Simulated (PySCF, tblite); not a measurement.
# C6H8BrNSi: geometry, infrared bands and NMR shifts

Aim: predict the infrared bands and NMR shifts of C6H8BrNSi (`N#C[C@H]1CC[SiH2]/C1=C\Br`).

Programs: tblite 0.8.0 and PySCF 2.14.0, with density-fitted response routines of our own. Each step states its level of theory. These are calculated values for one molecule in the gas phase, unless marked as measured. Atoms are numbered from 0 throughout.

## Step 1: Starting geometry

17 atoms, charge 0, multiplicity 1; geometry from: force field or distance geometry start.

Bonds of the start (Å): N0–C1 1.17, C1–C2 1.47, C2–C3 1.56, C3–C4 1.54, C4–Si5 1.90, Si5–C6 1.89, C6–C7 1.35, C7–Br8 1.85, C6–C2 1.53, C2–H9 1.09, C3–H10 1.09, C3–H11 1.11, C4–H12 1.10, C4–H13 1.10, Si5–H14 1.49, Si5–H15 1.50, C7–H16 1.08.

## Step 2: Geometry optimisation with GFN2-xTB

What the job is given:

```
{"job": {"kind": "relax", "xc": "GFN2-xTB", "basis": "xTB"}, "charge": 0, "multiplicity": 1}
N     -0.064100    -2.231500     2.266400
C      0.056000    -1.725000     1.218200
C      0.229400    -1.102100    -0.098100
C     -1.157800    -0.758800    -0.735100
C     -1.714000     0.515400    -0.071800
Si    -0.189600     1.634700     0.136800
C      1.032200     0.198800    -0.002600
C      2.375200     0.254400    -0.062700
Br     3.451100     1.755800     0.002300
H      0.730600    -1.809600    -0.757700
H     -1.032600    -0.602100    -1.807500
H     -1.874700    -1.594000    -0.611700
H     -2.150600     0.298300     0.912400
H     -2.472700     0.984700    -0.708600
H     -0.036000     2.563800    -1.011500
H     -0.155200     2.279000     1.486200
H      2.965700    -0.649700    -0.165100
```

On the command line:

```bash
$ OMP_NUM_THREADS=1 python probes_run.py task.json out
```

One launch serves the whole session: the jobs run in the order shown.

The program printed:

```text
step      E/eV     max force
  0    -696.35165    3.336
  1    -696.21484    9.712
  2    -696.46869    1.069
  3    -696.49098    0.724
  4    -696.51414    0.388
  5    -696.52728    0.391
  6    -696.53465    0.311
  7    -696.54344    0.181
  8    -696.54750    0.137
  9    -696.55040    0.160
 10    -696.55254    0.122
 11    -696.55427    0.100
 12    -696.55565    0.076
 13    -696.55705    0.111
 14    -696.55860    0.117
 15    -696.56022    0.093
 16    -696.56153    0.072
 17    -696.56239    0.078
 18    -696.56310    0.082
 19    -696.56385    0.066
 20    -696.56456    0.063
 21    -696.56516    0.063
 22    -696.56568    0.053
 23    -696.56625    0.073
 24    -696.56690    0.086
 25    -696.56751    0.064
 26    -696.56791    0.048
 27    -696.56818    0.034
 28    -696.56842    0.045
 29    -696.56865    0.046
 30    -696.56881    0.027
 31    -696.56891    0.028
 32    -696.56900    0.026
 33    -696.56909    0.027
 34    -696.56917    0.022
 35    -696.56922    0.016
 36    -696.56926    0.016
 37    -696.56929    0.016
 38    -696.56935    0.026
 39    -696.56942    0.028
 40    -696.56949    0.023
 41    -696.56956    0.022
 42    -696.56961    0.022
 43    -696.56967    0.020
 44    -696.56972    0.016
 45    -696.56975    0.013
 46    -696.56978    0.012
 47    -696.56981    0.011
 48    -696.56983    0.010
```

Along the way: (not every step is listed) (the energy doesn't fall at every step)

```
step  energy from step 0 (eV)  largest force (eV/Å)
   0                   0.0000                3.3360
   1                   0.1368                9.7124
   2                  -0.1170                1.0694
   3                  -0.1393                0.7244
   4                  -0.1625                0.3877
   5                  -0.1756                0.3913
   6                  -0.1830                0.3108
   7                  -0.1918                0.1813
   8                  -0.1959                0.1370
  11                  -0.2026                0.1004
  14                  -0.2070                0.1172
  17                  -0.2107                0.0781
  20                  -0.2129                0.0632
  23                  -0.2146                0.0731
  26                  -0.2163                0.0478
  29                  -0.2170                0.0464
  32                  -0.2174                0.0259
  35                  -0.2176                0.0159
  38                  -0.2177                0.0261
  41                  -0.2179                0.0220
  43                  -0.2180                0.0200
  44                  -0.2181                0.0164
  45                  -0.2181                0.0134
  46                  -0.2181                0.0116
  47                  -0.2182                0.0110
  48                  -0.2182                0.0102
```

Distances of close pairs at the start and the end, largest changes first:

```
   bond  before (Å)  after (Å)  change (Å)
 C7–Br8       1.848      1.892      +0.044
Si5–H15       1.496      1.460      -0.036
  N0–C1       1.170      1.143      -0.027
  C2–C3       1.565      1.539      -0.026
  C6–C7       1.345      1.321      -0.024
Si5–H14       1.485      1.463      -0.022
  C1–C2       1.467      1.445      -0.022
  C2–C6       1.532      1.512      -0.020
```

The final coordinates are the input of the step that follows.

## Step 3: Vibrational analysis with GFN2-xTB

What the job is given:

```
{"job": {"kind": "ir", "xc": "GFN2-xTB", "basis": "xTB"}, "charge": 0, "multiplicity": 1}
N     -0.065856    -2.041029     2.239658
C      0.058204    -1.645312     1.174402
C      0.213340    -1.113069    -0.159841
C     -1.163575    -0.761023    -0.749335
C     -1.688210     0.497080    -0.053952
Si    -0.172076     1.636880     0.135872
C      1.007571     0.168032    -0.042017
C      2.328554     0.182476    -0.050646
Br     3.299030     1.798878     0.111761
H      0.729622    -1.865233    -0.768085
H     -1.035979    -0.567328    -1.816756
H     -1.851930    -1.601690    -0.635917
H     -2.089404     0.230505     0.924590
H     -2.505718     0.932272    -0.624346
H      0.006040     2.558999    -0.986070
H     -0.047553     2.283295     1.438490
H      2.970941    -0.681703    -0.147717
```

The program printed:

```text
mode    cm-1     km/mol
  1      47.3      2.17
  2      81.0      4.05
  3      99.2      2.30
  4     126.4      2.42
  5     188.8      1.41
  6     235.5      2.13
  7     279.9      1.00
  8     330.8      1.53
  9     392.8      5.88
 10     435.0      5.71
 11     484.0     44.43
 12     529.0     10.08
 13     560.9     13.16
 14     592.3      9.41
 15     644.4    182.75
 16     659.6     83.12
 17     710.7     82.64
 18     728.6     31.74
 19     768.4    160.39
 20     793.2     20.46
 21     805.2    101.38
 22     884.4      0.59
 23     956.7      2.37
 24     997.2      7.64
 25    1070.7     10.08
 26    1103.3      7.40
 27    1120.9     16.75
 28    1142.0      3.56
 29    1218.3      2.93
 30    1236.8     45.47
 31    1243.2      1.67
 32    1280.4      2.77
 33    1322.1      2.19
 34    1476.5      2.42
 35    1490.8      3.10
 36    1657.6     83.37
 37    2278.6    243.19
 38    2309.4    205.75
 39    2404.3    202.58
 40    2915.4     18.50
 41    2966.7     28.43
 42    2981.7     29.00
 43    2990.1     40.64
 44    3021.2     26.60
 45    3044.0     14.80
```

Which atoms move in the most intense modes:

```
cm⁻¹  km/mol                                  atoms
 644   182.8  H14 21 %, H15 14 %, Si5 11 %, C2 10 %
 660    83.1            H14 23 %, H15 16 %, C2 12 %
 768   160.4  H15 32 %, H14 30 %, Si5 12 %, C7 11 %
 805   101.4                      C4 28 %, H13 28 %
1658    83.4                       C6 57 %, C7 40 %
2279   243.2                               H14 97 %
2309   205.8                               H15 97 %
2404   202.6                       C1 60 %, N0 40 %
```

## Step 4: NMR shieldings: PBE0/pcSseg-1

The job, as its differences from that of step 3:

```diff
@@ -1,2 +1,2 @@
-{"job": {"kind": "ir", "xc": "GFN2-xTB", "basis": "xTB"}, "charge": 0, "multiplicity": 1}
+{"job": {"kind": "nmr", "xc": "PBE0", "basis": "pcSseg-1"}, "charge": 0, "multiplicity": 1}
 N     -0.065856    -2.041029     2.239658
```

Method: GIAO PBE0/pcSseg-1 NMR shielding, non-relativistic, gas phase.

The program printed:

```text
coarse grid: 69720 points
cycle   1  E = -3150.6601332241  dE =  3.462e-02  |g| = 8.464e-01  |ddm| = 4.038e+00
cycle   2  E = -3150.5346282320  dE =  1.255e-01  |g| = 9.841e-01  |ddm| = 1.224e+00
cycle   3  E = -3150.6947588011  dE = -1.601e-01  |g| = 4.327e-01  |ddm| = 1.002e+00
cycle   4  E = -3150.7311163404  dE = -3.636e-02  |g| = 1.086e-01  |ddm| = 3.106e-01
cycle   5  E = -3150.7333664279  dE = -2.250e-03  |g| = 3.889e-02  |ddm| = 1.313e-01
cycle   6  E = -3150.7337207066  dE = -3.543e-04  |g| = 1.014e-02  |ddm| = 4.051e-02
cycle   7  E = -3150.7337450770  dE = -2.437e-05  |g| = 2.314e-03  |ddm| = 1.072e-02
cycle   8  E = -3150.7337463717  dE = -1.295e-06  |g| = 6.650e-04  |ddm| = 2.972e-03
final grid: 146216 points
cycle   9  E = -3150.7337292067  dE =  6.142e-08  |g| = 9.961e-04  |ddm| = 3.137e-03
cycle  10  E = -3150.7337287446  dE =  4.622e-07  |g| = 1.724e-03  |ddm| = 2.616e-03
cycle  11  E = -3150.7337294384  dE = -6.938e-07  |g| = 3.050e-04  |ddm| = 1.551e-03
cycle  12  E = -3150.7337294593  dE = -2.094e-08  |g| = 4.348e-05  |ddm| = 2.836e-04
cycle  13  E = -3150.7337294597  dE = -4.047e-10  |g| = 4.877e-06  |ddm| = 4.919e-05
converged SCF energy = -3150.7337294597

GIAO shielding tensors (ppm)
atom      isotropic    diamagn.    paramagn.     s11        s22        s33       span
  0 N      -34.783     340.409    -375.192   -210.622   -170.591    276.865    487.487
  1 C       62.430     261.944    -199.514    -61.690    -45.682    294.660    356.350
  2 C      149.068     246.740     -97.672    134.713    152.940    159.551     24.839
  3 C      150.864     246.569     -95.705    126.302    156.942    169.350     43.048
  4 C      178.798     252.220     -73.421    163.248    177.538    195.610     32.362
  5 Si     391.291     879.793    -488.502    348.257    382.226    443.389     95.131
  6 C       33.824     260.241    -226.417    -67.790     43.973    125.288    193.078
  7 C       41.255     246.323    -205.068    -67.126     73.539    117.353    184.479
  8 Br    1969.344    3122.928   -1153.583   1445.613   1684.063   2778.356   1332.742
  9 H       28.331      30.260      -1.929     25.605     26.032     33.356      7.751
 10 H       29.859      30.497      -0.638     25.296     28.041     36.240     10.944
 11 H       29.279      29.555      -0.276     24.048     27.322     36.467     12.420
 12 H       30.202      30.602      -0.400     25.926     27.721     36.958     11.031
 13 H       30.647      29.090       1.558     25.653     27.536     38.753     13.101
 14 H       27.094      28.368      -1.274     22.784     26.456     32.040      9.257
 15 H       26.942      28.445      -1.503     23.180     25.824     31.822      8.642
 16 H       24.464      29.181      -4.716     19.185     25.659     28.549      9.364
```

Wall time 91 s (1 thread of Arm Neoverse N1, shared host); peak memory 0.98 GiB.

The references, computed at this level on geometries of the same kind, shield at (ppm): ¹H TMS 31.72, ¹³C TMS 186.9, ²⁹Si TMS 349.2, ¹⁵N NH3 267.7, ⁷⁹Br HBr 2622. Their shielding less the atom's gives the shift. The references are single molecules in the gas phase, so shifts against H2O, NH3, PH3, H3PO4 or CFCl3 are not on the usual liquid scales and can be off by tens of ppm.

```
atoms                                                environment  σ (ppm)  δ (ppm)  δ scaled to CDCl3
   C6                            fully substituted alkene carbon     33.8    153.1              147.5
   C7                                                  alkene CH     41.3    145.7              125.4
   C1                                             nitrile carbon     62.4    124.5              119.6
   C2                                             allylic sp3 CH    149.1     37.9               35.0
   C3                                          sp3 CH2 in a ring    150.9     36.1               33.3
   C4                                       sp3 CH2 bonded to Si    178.8      8.1                6.0
  H16                                   hydrogen on an alkene CH    24.46     7.25               6.94
  H15  hydrogen on a silicon bonded to 2 C, in a 5-membered ring    26.94     4.77                  –
  H14  hydrogen on a silicon bonded to 2 C, in a 5-membered ring    27.09     4.62                  –
   H9                              hydrogen on an allylic sp3 CH    28.33     3.39               3.30
  H11                           hydrogen on an sp3 CH2 in a ring    29.28     2.44               2.40
  H10                           hydrogen on an sp3 CH2 in a ring    29.86     1.86               1.86
  H12                        hydrogen on an sp3 CH2 bonded to Si    30.20     1.52               1.53
  H13                        hydrogen on an sp3 CH2 bonded to Si    30.65     1.07               1.11
   N0                                           nitrile nitrogen    -34.8    302.5                  –
  Si5           silicon bonded to 2 C, 2 H, in a 5-membered ring    391.3    -42.1                  –
  Br8                                        bromine bonded to C     1969      653                  –
```

The scaled column applies a straight-line fit of computed shieldings to shifts measured in CDCl3, with any fitted terms for Cl, Br or S neighbours (root-mean-square error 0.16 ppm for H, 1.9 ppm for C).

The run also stored atomic charges by several schemes (e):

```
atoms  Mulliken    IAO  Hirshfeld  ESP fit
   N0     -0.24  -0.25      -0.23    -0.48
   C1      0.17   0.14       0.08     0.40
   C2     -0.30  -0.14       0.00    -0.16
   C3     -0.13  -0.24      -0.06    -0.10
   C4     -0.53  -0.55      -0.16    -0.22
  Si5      0.74   0.73       0.33     0.37
   C6     -0.37  -0.27      -0.10     0.15
   C7     -0.01  -0.19      -0.04    -0.49
  Br8     -0.10   0.02       0.01     0.01
```

Mayer bond orders: N0–C1 3.05, C1–C2 0.95, C2–C3 1.01, C3–C4 1.02, C4–Si5 0.90, Si5–C6 0.81, C6–C7 1.82, C7–Br8 1.07, C6–C2 0.96.

Ring of atoms C2, C3, C4, Si5, C6: NICS(0) -3.3, NICS(1) -3.4, NICS(1)zz -1.8 ppm (means of both faces).

## Step 5: What came out

| quantity | value |
| --- | --- |
| strongest single infrared mode (GFN2-xTB) | 2279 cm⁻¹, 243 km/mol |
| zero-point energy (GFN2-xTB) | 75.2 kcal/mol |
| ¹³C shifts against TMS (PBE0/pcSseg-1) | 153.1, 145.7, 124.5, 37.9, 36.1, 8.1 ppm |
| ¹H shifts against TMS (PBE0/pcSseg-1) | 7.25, 4.77, 4.62, 3.39, 2.44, 1.86, 1.52, 1.07 ppm |
| ¹⁵N shifts against NH3 (PBE0/pcSseg-1) | 302.5 ppm |
| ²⁹Si shifts against TMS (PBE0/pcSseg-1) | -42.1 ppm |
| ⁷⁹Br shifts against HBr (PBE0/pcSseg-1) | 653 ppm |

**Reading.** Over 48 steps the energy fell by 0.218 eV; of the close pairs, C7–Br8 changed most, 1.848 to 1.892 Å. No mode is imaginary among the 45: a minimum at this level. The strongest single mode, at 2279 cm⁻¹, moves mainly H14. Unscaled tight-binding wavenumbers are off by several per cent, some by more. Its intensities can rank the bands wrongly. C7 stands next to heavy halogen, whose spin-orbit shielding this run leaves out, so the computed shift lies too far downfield, most of all for carbon beside Br or I. The most deshielded hydrogen is H16 (hydrogen on an alkene CH), at 7.25 ppm: attached to an sp2 carbon and in the plane of the double bond. At PBE0/pcSseg-1: The largest span, 1333 ppm, is at Br8, where the paramagnetic term is -1154 ppm. Spin-orbit coupling is left out, which matters for shieldings and couplings at and beside the heavy atoms.
